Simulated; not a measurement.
# MgIn2Sn3: a trial structure relaxed, part 2 of 2

Aim: relax MgIn2Sn3 from this start, ScCo3B2 type (P6/mmm, No. 191), and see where it ends.

DFT PBE, scalar-relativistic, plane waves, PAW. The steps go on from the part before.

### Step 4. The relaxation

Contents of input.yaml:

```yaml
crystal:
  lattice:
    - [6.4612510059, 0.0, 0.0]
    - [-3.230625503, 5.5956075114, 0.0]
    - [0.0, 0.0, 5.0280016356]
  atoms:
    - { symbol: Mg, position: [0.0, 0.0, 0.0] }
    - { symbol: In, position: [0.3333333333, 0.6666666667, 0.0] }
    - { symbol: In, position: [0.6666666667, 0.3333333333, 0.0] }
    - { symbol: Sn, position: [0.5, 0.0, 0.5] }
    - { symbol: Sn, position: [0.5, 0.5, 0.5] }
    - { symbol: Sn, position: [0.0, 0.5, 0.5] }
basis:
  ecutwfc: 420
kpoints:
  mp_grid: { grid: [6, 6, 8] }
hamiltonian:
  xc: pbe
scf:
  occupations: { method: gaussian, width: 0.1 }
output:
  forces: true
  stress: true
  eigenvalues: true
relax:
  adjacent_minimum: "off"
  f_tol: 0.01
  max_steps: 80
  cell: { stress_tol: 0.05 }
```

On the command line:

```console
dft run input.yaml --threads 1 --pin off --max-ram 2560MiB --backend cpu --events-out ev --progress --plain --runs-dir out
```

Output:

```text
Warning: RAYON_NUM_THREADS=1 ignored (pool sized by the plan → 1); use --threads N
Engine: dft, x86_64-unknown-linux-gnu
Pseudopotentials: kind: paw
Pseudopotential: Mg, paw, valence charge 10, recommended cutoff 420 eV (normal), Mg.paw
Pseudopotential: In, paw, valence charge 13, recommended cutoff 420 eV (normal), In.paw
Pseudopotential: Sn, paw, valence charge 14, recommended cutoff 420 eV (normal), Sn.paw
Functional definition: PBE
  parameter kappa = 0.804
  parameter beta = 0.06672455060314922
  exchange = pbe_x(kappa = kappa, mu = beta*pi^2/3)
  correlation = pbe_c(beta = beta)
Crystal: 6 atoms, lattice volume = 181.786 Å³
Basis set: ecut = 420 eV, 3557 PW (Γ), exchange–correlation on 90×90×72 points (8 copies of the dense FFT grid, shifted against one another)
Bands: 47, of which v1, the nominal top of the filled ones, is band 39 counted from 1 (38 counted from 0)
Symmetry: 24 space group operations
Space group: P6/mmm (ITA 191), of the structure as read, at distance tolerance 5.7e-5 Å
k-points: 35 of 288
Non-local potential: Mg, projectors of the file, l = 0: 3, l = 1: 2, l = 2: 1
Non-local potential: In, projectors of the file, l = 0: 2, l = 1: 2, l = 2: 2, l = 3: 2
Non-local potential: Sn, projectors of the file, l = 0: 2, l = 1: 2, l = 2: 2, l = 3: 2
PAW form: soft (Blöchl's): semilocal exchange-correlation on the pseudo side does not see the compensation charge
PAW one-centre angular grid: Mg, 110 points (default); XC on 64 Gauss nodes
PAW one-centre angular grid: In, 590 points (default); XC on 64 Gauss nodes
PAW one-centre angular grid: Sn, 590 points (default); XC on 64 Gauss nodes
Initial density: superposition of atomic densities (neutral atoms: chi_scale 0, normalization atom), corrected by the library's trained network
Initial wavefunctions: pseudopotential atomic-orbital guess
Functional: x = pbe(κ = 0.804, μ = 0.2195149727645171), c = pbe(β = 0.06672455060314922)
SCF iter   1: F=—  HF=-31190.872019 eV  |F-HF|=—  |Δ(HF+E_count)|=         —  Δρ=2.49e-3  dr2=6.44e-2  ethr=1.77e-3  ⟨swp⟩=6.9  Hψ=6307  notcnv=0
preconditioner: auto → Kerker (q_TF=auto, 2.369 Å⁻¹)  [metal: Δε(μ)=0.013 eV  Ē_g=16.773 eV  σ=0.100 eV  W_gap=0.07  n_scr=44 (ndim 8)  ℏωp=23.0 eV  f_vac=0.008  D(μ)=3.37/eV (n_scr^D=20)]
SCF iter   2: F=—  HF=-31190.864362 eV  |F-HF|=—  |Δ(HF+E_count)|=   7.66e-3  Δρ=1.78e-3  dr2=3.46e-2  ethr=8.25e-5  ⟨swp⟩=1.1  Hψ=1931  notcnv=0
SCF iter   3: F=—  HF=-31190.855345 eV  |F-HF|=—  |Δ(HF+E_count)|=   9.02e-3  Δρ=3.54e-4  dr2=1.17e-3  ethr=4.43e-5  ⟨swp⟩=2.0  Hψ=1873  notcnv=0
SCF iter   4: F=—  HF=-31190.855060 eV  |F-HF|=—  |Δ(HF+E_count)|=   2.85e-4  Δρ=1.17e-4  dr2=5.75e-5  ethr=1.50e-6  ⟨swp⟩=2.1  Hψ=2249  notcnv=0
SCF iter   5: F=—  HF=-31190.855044 eV  |F-HF|=—  |Δ(HF+E_count)|=   1.58e-5  Δρ=4.96e-5  dr2=1.56e-5  ethr=7.37e-8  ⟨swp⟩=2.0  Hψ=2705  notcnv=0  defer=13
SCF iter   6: F=—  HF=-31190.855046 eV  |F-HF|=—  |Δ(HF+E_count)|=   1.96e-6  Δρ=1.98e-5  dr2=2.26e-6  ethr=1.99e-8  ⟨swp⟩=2.0  Hψ=1869  notcnv=0  defer=13
SCF iter   7: F=—  HF=-31190.855046 eV  |F-HF|=—  |Δ(HF+E_count)|=   1.39e-7  Δρ=6.59e-6  dr2=2.31e-7  ethr=2.90e-9  ⟨swp⟩=2.0  Hψ=1842  notcnv=0  defer=13
SCF iter   8: F=-31190.855046 eV  HF=-31190.855046 eV  |F-HF|=1.81e-9  |Δ(HF+E_count)|=   3.33e-9  Δρ=1.46e-6  dr2=5.82e-9  ethr=1.28e-10  ⟨swp⟩=11.0  Hψ=7190  notcnv=0
SCF 1 converged in 8 iterations: F = -31190.855046 eV  dr2 = 5.82e-9
relax step   1: F+E_penalty+E_count = -31190.85504645 eV  Δ(F+E_penalty+E_count) = +0.000e0 eV  max|allowed force component| = 1.619e-17 eV/Å  Δτ_max = 0.0000 Å  P = +0.758 GPa  Ω = 181.786 Å³  (8 SCF iters, dr2 threshold 1.00e-7 eV, accepted)
Crystal: 6 atoms, lattice volume = 184.977 Å³
Basis set: ecut = 420 eV, 3665 PW (Γ), exchange–correlation on 90×90×72 points (8 copies of the dense FFT grid, shifted against one another)
Initial density: handed on by an earlier stage of this run
Initial wavefunctions: those handed on with the density
iter 1 solved again at ethr=5.03e-6 eV; its pass at ethr=3.10e-3 eV (dr2=3.92e-3 eV) is discarded
SCF iter   1: F=—  HF=-31190.956733 eV  |F-HF|=—  |Δ(HF+E_count)|=         —  Δρ=1.05e-3  dr2=3.72e-3  ethr=5.03e-6  ⟨swp⟩=2.4  Hψ=9602  notcnv=0
preconditioner: auto → Kerker (q_TF=auto, 2.363 Å⁻¹)  [metal: Δε(μ)=0.078 eV  Ē_g=16.773 eV  σ=0.100 eV  W_gap=0.40  n_scr=44 (ndim 8)  ℏωp=22.8 eV  f_vac=0.008  D(μ)=2.60/eV (n_scr^D=8)]
SCF iter   2: F=—  HF=-31190.956373 eV  |F-HF|=—  |Δ(HF+E_count)|=   3.60e-4  Δρ=7.06e-4  dr2=1.77e-3  ethr=4.77e-6  ⟨swp⟩=1.0  Hψ=1645  notcnv=0
SCF iter   3: F=—  HF=-31190.956137 eV  |F-HF|=—  |Δ(HF+E_count)|=   2.36e-4  Δρ=1.31e-4  dr2=1.04e-4  ethr=2.27e-6  ⟨swp⟩=2.0  Hψ=1895  notcnv=0
SCF iter   4: F=—  HF=-31190.956119 eV  |F-HF|=—  |Δ(HF+E_count)|=   1.83e-5  Δρ=6.11e-5  dr2=1.81e-5  ethr=1.33e-7  ⟨swp⟩=2.0  Hψ=1983  notcnv=0
SCF iter   5: F=—  HF=-31190.956117 eV  |F-HF|=—  |Δ(HF+E_count)|=   2.22e-6  Δρ=1.82e-5  dr2=2.37e-6  ethr=2.32e-8  ⟨swp⟩=2.0  Hψ=1952  notcnv=0
SCF iter   6: F=-31190.956116 eV  HF=-31190.956116 eV  |F-HF|=1.04e-7  |Δ(HF+E_count)|=   1.13e-7  Δρ=6.85e-6  dr2=3.69e-7  ethr=7.69e-10  ⟨swp⟩=7.0  Hψ=7020  notcnv=0
SCF 2 converged in 6 iterations: F = -31190.956116 eV  dr2 = 3.69e-7
relax step   2: F+E_penalty+E_count = -31190.95611639 eV  Δ(F+E_penalty+E_count) = -1.011e-1 eV  max|allowed force component| = 3.238e-17 eV/Å  Δτ_max = 0.0000 Å  P = -0.056 GPa  Ω = 184.977 Å³  energy of the carried Pulay correction = -5.268e-4 eV  (6 SCF iters, dr2 threshold 6.00e-7 eV, accepted)
Crystal: 6 atoms, lattice volume = 182.180 Å³
Basis set: ecut = 420 eV, 3541 PW (Γ), exchange–correlation on 90×90×72 points (8 copies of the dense FFT grid, shifted against one another)
iter 1 solved again at ethr=1.42e-5 eV; its pass at ethr=3.10e-3 eV (dr2=1.11e-2 eV) is discarded
SCF iter   1: F=—  HF=-31191.139944 eV  |F-HF|=—  |Δ(HF+E_count)|=         —  Δρ=2.15e-3  dr2=1.14e-2  ethr=1.42e-5  ⟨swp⟩=2.0  Hψ=9838  notcnv=0
preconditioner: auto → Kerker (q_TF=auto, 2.369 Å⁻¹)  [metal: Δε(μ)=0.030 eV  Ē_g=16.785 eV  σ=0.100 eV  W_gap=0.16  n_scr=46 (ndim 8)  ℏωp=23.0 eV  f_vac=0.009  D(μ)=1.94/eV (n_scr^D=8)]
SCF iter   2: F=—  HF=-31191.138812 eV  |F-HF|=—  |Δ(HF+E_count)|=   1.13e-3  Δρ=1.46e-3  dr2=5.56e-3  ethr=1.42e-5  ⟨swp⟩=1.0  Hψ=1645  notcnv=0
SCF iter   3: F=—  HF=-31191.137830 eV  |F-HF|=—  |Δ(HF+E_count)|=   9.83e-4  Δρ=2.12e-4  dr2=1.77e-4  ethr=7.12e-6  ⟨swp⟩=2.0  Hψ=1945  notcnv=0
SCF iter   4: F=—  HF=-31191.137860 eV  |F-HF|=—  |Δ(HF+E_count)|=   3.08e-5  Δρ=9.48e-5  dr2=4.46e-5  ethr=2.27e-7  ⟨swp⟩=2.0  Hψ=2014  notcnv=0
SCF iter   5: F=—  HF=-31191.137864 eV  |F-HF|=—  |Δ(HF+E_count)|=   3.34e-6  Δρ=2.79e-5  dr2=5.07e-6  ethr=5.72e-8  ⟨swp⟩=2.0  Hψ=2006  notcnv=0
SCF iter   6: F=—  HF=-31191.137864 eV  |F-HF|=—  |Δ(HF+E_count)|=   3.31e-7  Δρ=1.17e-5  dr2=8.24e-7  ethr=6.50e-9  ⟨swp⟩=2.0  Hψ=2163  notcnv=0
SCF iter   7: F=-31191.137864 eV  HF=-31191.137864 eV  |F-HF|=6.34e-9  |Δ(HF+E_count)|=   1.60e-8  Δρ=5.16e-6  dr2=7.27e-8  ethr=7.69e-10  ⟨swp⟩=6.3  Hψ=6788  notcnv=0
SCF 3 converged in 7 iterations: F = -31191.137864 eV  dr2 = 7.27e-8
relax step   3: F+E_penalty+E_count = -31191.13786416 eV  Δ(F+E_penalty+E_count) = -1.817e-1 eV  max|allowed force component| = 7.401e-17 eV/Å  Δτ_max = 0.0000 Å  P = -0.021 GPa  Ω = 182.180 Å³  energy of the carried Pulay correction = -4.478e-5 eV  (7 SCF iters, dr2 threshold 6.00e-7 eV, accepted)
[... 11 lines left out ...]
relax step   4: F+E_penalty+E_count = -31191.07814444 eV  Δ(F+E_penalty+E_count) = +5.972e-2 eV  max|allowed force component| = 4.318e-17 eV/Å  Δτ_max = 0.0000 Å  P = +0.712 GPa  Ω = 178.540 Å³  energy of the carried Pulay correction = +5.892e-4 eV  (6 SCF iters, dr2 threshold 6.00e-7 eV, rejected (line search))
[... 14 lines left out ...]
relax step   5: F+E_penalty+E_count = -31191.15255379 eV  Δ(F+E_penalty+E_count) = -1.469e-2 eV  max|allowed force component| = 6.476e-17 eV/Å  Δτ_max = 0.0000 Å  P = -0.469 GPa  Ω = 183.974 Å³  energy of the carried Pulay correction = -3.404e-4 eV  (9 SCF iters, accepted)
[... 8 lines left out ...]
relax step   6: F+E_penalty+E_count = -31191.15669473 eV  Δ(F+E_penalty+E_count) = -4.141e-3 eV  max|allowed force component| = 7.864e-17 eV/Å  Δτ_max = 0.0000 Å  P = +0.044 GPa  Ω = 181.340 Å³  energy of the carried Pulay correction = +1.019e-4 eV  (4 SCF iters, dr2 threshold 6.00e-7 eV, accepted)
[... 11 lines left out ...]
relax step   7: F+E_penalty+E_count = -31191.15725431 eV  Δ(F+E_penalty+E_count) = -5.596e-4 eV  max|allowed force component| = 3.855e-17 eV/Å  Δτ_max = 0.0000 Å  P = +0.044 GPa  Ω = 181.340 Å³  stress off target by 6.40e-2 GPa  SCF on the basis re-selected at this cell (its energy is not comparable with the rows above)  (6 SCF iters)
[... 9 lines left out ...]
relax step   8: F+E_penalty+E_count = -31191.15725289 eV  Δ(F+E_penalty+E_count) = +1.417e-6 eV  max|allowed force component| = 7.401e-17 eV/Å  Δτ_max = 0.0000 Å  P = +0.003 GPa  Ω = 181.543 Å³  energy of the carried Pulay correction = -3.487e-5 eV  (4 SCF iters, dr2 threshold 1.02e-8 eV, accepted)
iter 1 solved again at ethr=8.41e-8 eV; its pass at ethr=3.10e-3 eV (dr2=6.56e-5 eV) is discarded
SCF iter   1: F=—  HF=-31191.157281 eV  |F-HF|=—  |Δ(HF+E_count)|=         —  Δρ=4.12e-6  dr2=3.11e-9  ethr=8.41e-8  ⟨swp⟩=3.9  Hψ=11045  notcnv=0
eigensolver tolerance schedule: the retry pair's looser diagonalisation over-reported the residual by 21059.30 of it (diagonalisation noise at 1.33 of the residual, at the tolerance the schedule requests for it); recorded, not acted on — ethr = c·dr2/N_el stays at c = 1.0e-1
preconditioner: auto → LDOS  [metal: Δε(μ)=0.068 eV  Ē_g=16.787 eV  σ=0.100 eV  W_gap=0.37  n_scr=46 (ndim 8)  ℏωp=23.1 eV  f_vac=0.011  D(μ)=1.86/eV (n_scr^D=8)  β→1.0]
SCF iter   2: F=—  HF=-31191.157293 eV  |F-HF|=—  |Δ(HF+E_count)|=   1.18e-5  Δρ=1.04e-6  dr2=1.69e-9  ethr=3.99e-12  ⟨swp⟩=3.7  Hψ=4324  notcnv=0
SCF iter   3: F=—  HF=-31191.157293 eV  |F-HF|=—  |Δ(HF+E_count)|=   1.70e-9  Δρ=2.98e-7  dr2=6.06e-11  ethr=2.17e-12  ⟨swp⟩=2.6  Hψ=3034  notcnv=0
SCF iter   4: F=-31191.157293 eV  HF=-31191.157293 eV  |F-HF|=3.64e-12  |Δ(HF+E_count)|=  9.06e-10  Δρ=4.81e-8  dr2=3.40e-12  ethr=1.00e-12  ⟨swp⟩=6.3  Hψ=6240  notcnv=0
SCF 9 converged in 4 iterations: F = -31191.157293 eV  dr2 = 3.40e-12
relax step   9: F+E_penalty+E_count = -31191.15729260 eV  Δ(F+E_penalty+E_count) = -3.971e-5 eV  max|allowed force component| = 7.401e-17 eV/Å  Δτ_max = 0.0000 Å  P = +0.003 GPa  Ω = 181.543 Å³  stress off target by 4.00e-3 GPa  SCF on the basis re-selected at this cell (its energy is not comparable with the rows above)  (4 SCF iters)
basis re-selected at this cell: Δ(F+E_penalty+E_count) = -3.971e-5 eV, ΔP = -0.000 GPa vs the last step (what re-selecting the basis moved, of the pressure what is left beyond the Pulay correction that the steps carried, after the strain that the cell walked since its last selection, with what the two solves' SCF thresholds leave and, on support functions, any second-order correction that the steps lacked; it is no measure of the basis error at this ecutwfc). This SCF's stress stands 4.00e-3 GPa from its target on what of the cell is left free (relax.cell.stress_tol is 5.00e-2 GPa) and its largest allowed force component is 7.40e-17 eV/Å (relax.f_tol is 1.00e-2 eV/Å): within both
SCF converged after 4 iterations
Free energy (F): -31191.157293 eV
Harris-Foulkes:  -31191.157293 eV  (|F-HF|=3.64e-12)
Internal energy: -31191.148006 eV  (E = F + TS)
E sigma→0 (E₀):  -31191.152649 eV
Entropy (-TS):   -0.009286 eV (-1.548 meV/atom)
Fermi energy:    8.036982 eV
--- Per-component energies (eV) ---
  E_band       = -799.234282
  E_kinetic    = 1113.443346
  E_local      = -7316.622437  (includes V_loc(G=0)·N_el)
  E_nonlocal   = 730.795629
  E_hartree    = 3442.555580
  E_xc         = -1606.711839
  E_vxc        = -522.530993  (∫ρ·V_xc dr)
  E_paw        = -21003.770006  (= ΣΔE_a)
  E_vpaw       = -1689.431065  (= ΣTr[D̂ρ^β])
  E_aug_tail   = 0.000050  (compensation charges beyond the density's cutoff)
  E_ewald      = -6550.838330
  E_smearing   = -0.009286  (= −TS)
  E_closure    = 0.000000  (closes the sum)
  Σ components = -31191.157293   (vs F -31191.157293, Δ=0.00e0)
--- Forces (eV/Å), atoms counted from 1 ---
  atom   1  Mg     0.00000000     0.00000000     0.00000000
  atom   2  In    -0.00000000     0.00000000     0.00000000
  atom   3  In     0.00000000    -0.00000000     0.00000000
  atom   4  Sn    -0.00000000     0.00000000     0.00000000
  atom   5  Sn     0.00000000     0.00000000     0.00000000
  atom   6  Sn     0.00000000    -0.00000000     0.00000000
  max |Σ_I F_I| component: 2.16e-29 eV/Å
--- Stress (GPa, compression-positive) ---
        0.002384       0.000000       0.000000
        0.000000       0.002384       0.000000
        0.000000       0.000000       0.004000
  P = ⅓ Tr σ = 0.0029 GPa (0.029 kbar)
--- Band table (eV; the first three rows and the last of 35) ---
  k-point 0: bands = ["-68.7862", "-35.5606", "-35.5361", "-35.5361", "-13.6073", "-13.5416", "-13.5416", "-13.4896", "-13.4033", "-13.4007", "-13.4007", "-13.3185", "-13.3185", "-13.3182", "-13.3182", "-13.3141", "-13.2520", "-13.2520", "-13.1547", "-6.4543", "-6.4140", "-6.4140", "-6.3881", "-6.3881", "-6.3709", "-6.3530", "-6.3530", "-6.3344", "-6.3344", "-2.0719", "2.6507", "2.6507", "2.7702", "3.4230", "4.4074", "5.7369", "5.7369", "7.3250", "7.5969", "9.0866", "9.0866", "9.2951", "9.2951", "9.5049", "10.2380", "10.2380", "11.9337"]
  k-point 1: bands = ["-68.7862", "-35.5606", "-35.5361", "-35.5361", "-13.6072", "-13.5416", "-13.5416", "-13.4901", "-13.4030", "-13.4006", "-13.4006", "-13.3186", "-13.3186", "-13.3181", "-13.3181", "-13.3141", "-13.2520", "-13.2520", "-13.1547", "-6.4519", "-6.4142", "-6.4142", "-6.3882", "-6.3882", "-6.3680", "-6.3540", "-6.3540", "-6.3342", "-6.3342", "-2.0215", "2.6396", "2.6996", "2.6996", "2.8357", "5.3765", "5.7932", "5.7932", "6.8065", "7.6594", "8.0770", "8.0770", "9.8834", "9.8834", "10.1726", "10.4577", "10.4577", "11.3409"]
  k-point 2: bands = ["-68.7862", "-35.5606", "-35.5361", "-35.5361", "-13.6071", "-13.5415", "-13.5415", "-13.4913", "-13.4024", "-13.4004", "-13.4004", "-13.3187", "-13.3187", "-13.3181", "-13.3181", "-13.3142", "-13.2519", "-13.2519", "-13.1547", "-6.4460", "-6.4148", "-6.4148", "-6.3885", "-6.3885", "-6.3609", "-6.3564", "-6.3564", "-6.3339", "-6.3339", "-1.8833", "1.7200", "2.8288", "2.8288", "3.0235", "5.9466", "5.9466", "5.9577", "6.8516", "7.1765", "7.1765", "7.8501", "9.2330", "9.2330", "10.5292", "11.4567", "11.8066", "11.8066"]
  k-point 34: bands = ["-68.7862", "-35.5606", "-35.5361", "-35.5361", "-13.4826", "-13.4741", "-13.4741", "-13.4252", "-13.4252", "-13.3721", "-13.3678", "-13.3678", "-13.3466", "-13.3444", "-13.3384", "-13.3384", "-13.2994", "-13.2994", "-13.2846", "-6.4409", "-6.4252", "-6.4186", "-6.4186", "-6.3897", "-6.3897", "-6.3519", "-6.3360", "-6.3360", "-6.2781", "-0.3376", "-0.3376", "2.1634", "2.1634", "2.2080", "4.6648", "7.0984", "7.0984", "7.5420", "8.8691", "8.8957", "8.8957", "11.2189", "11.2189", "11.3642", "11.3642", "12.0303", "12.1063"]
--- Relaxed structure (7 steps of the walk, 6 accepted, 2 SCFs on fresh bases) ---
  F+E_penalty+E_count = -31191.15729260 eV   max|allowed force component| = 7.401e-17 eV/Å   (the final SCF, on the basis selected at the relaxed cell)
  cell:  # Å, volume = 181.5429 Å³
    - [6.145372567601513, 2.745624018877117e-11, 0.0]
    - [-3.0726862838245346, 5.322048759249185, 0.0]
    - [0.0, 0.0, 5.550757073678613]
  atoms:
    - { symbol: Mg, position: [-3.473726445446195e-36, 1.4580102732537872e-35, 0.0] }
    - { symbol: In, position: [0.3333333333333334, 0.6666666666666669, 0.0] }
    - { symbol: In, position: [0.6666666666666667, 0.3333333333333333, 0.0] }
    - { symbol: Sn, position: [0.5, 0.0, 0.49999999999999994] }
    - { symbol: Sn, position: [0.5, 0.5000000000000001, 0.49999999999999994] }
    - { symbol: Sn, position: [0.0, 0.5, 0.49999999999999994] }
```

Wall time 88 s (1 thread of Intel Xeon 6975P-C (Granite Rapids), shared host); peak memory 0.61 GiB.

Step by step:

| step | E - E(step 1) (eV/cell) | largest force component (eV/Å) | pressure (GPa) | volume (Å³) |
| --- | --- | --- | --- | --- |
| 1 | 0.0000 | 0.0000 | 0.76 | 181.79 |
| 2 | -0.1011 | 0.0000 | -0.06 | 184.98 |
| 3 | -0.2828 | 0.0000 | -0.02 | 182.18 |
| 4 | -0.2231 | 0.0000 | 0.71 | 178.54 |
| 5 | -0.2975 | 0.0000 | -0.47 | 183.97 |
| 6 | -0.3016 | 0.0000 | 0.04 | 181.34 |
| 7 | -0.3022 | 0.0000 | 0.04 | 181.34 |
| 8 | -0.3022 | 0.0000 | 0.00 | 181.54 |
| 9 | -0.3022 | 0.0000 | 0.00 | 181.54 |

Step 1 is the start. Steps 7, 9 each repeat the geometry before them on a plane-wave basis chosen anew, so the energy can jump there without any move. Step 4 was tried and not accepted.

|  | before | after | change |
| --- | --- | --- | --- |
| a (Å) | 6.461 | 6.145 | -4.9 % |
| b (Å) | 6.461 | 6.145 | -4.9 % |
| c (Å) | 5.028 | 5.551 | +10.4 % |
| volume (Å³/atom) | 30.30 | 30.26 | -0.1 % |
| shortest distance (Å) | 3.130 | 3.073 | -1.8 % |
| space group (0.01 Å) | P6/mmm | P6/mmm | same |

The run keeps the 24 symmetry operations of the start, so it could not have lowered the symmetry.

### Step 5. Results

This closing draws on all 2 parts. Changes of volume or cell count from the first structure of part 1.

Formation energies count from the elements, computed with the same settings in runs not shown here.

```
                          quantity                                                                       value
                              cell  a = 6.145 Å, b = 6.145 Å, c = 5.551 Å, α = 90.00°, β = 90.00°, γ = 120.00°
                       space group                                                            P6/mmm (No. 191)
                            volume                                                               30.26 Å³/atom
                   gap on the mesh                                                                none (metal)
formation energy from the elements                                                              +0.163 eV/atom
```

**Reading.** The space group stayed P6/mmm, and from the first guess the volume went from 23.62 to 30.26 Å³/atom. The formation energy of +0.16 eV/atom is positive, so the elements lie lower than this structure; another structure of the compound can lie lower.
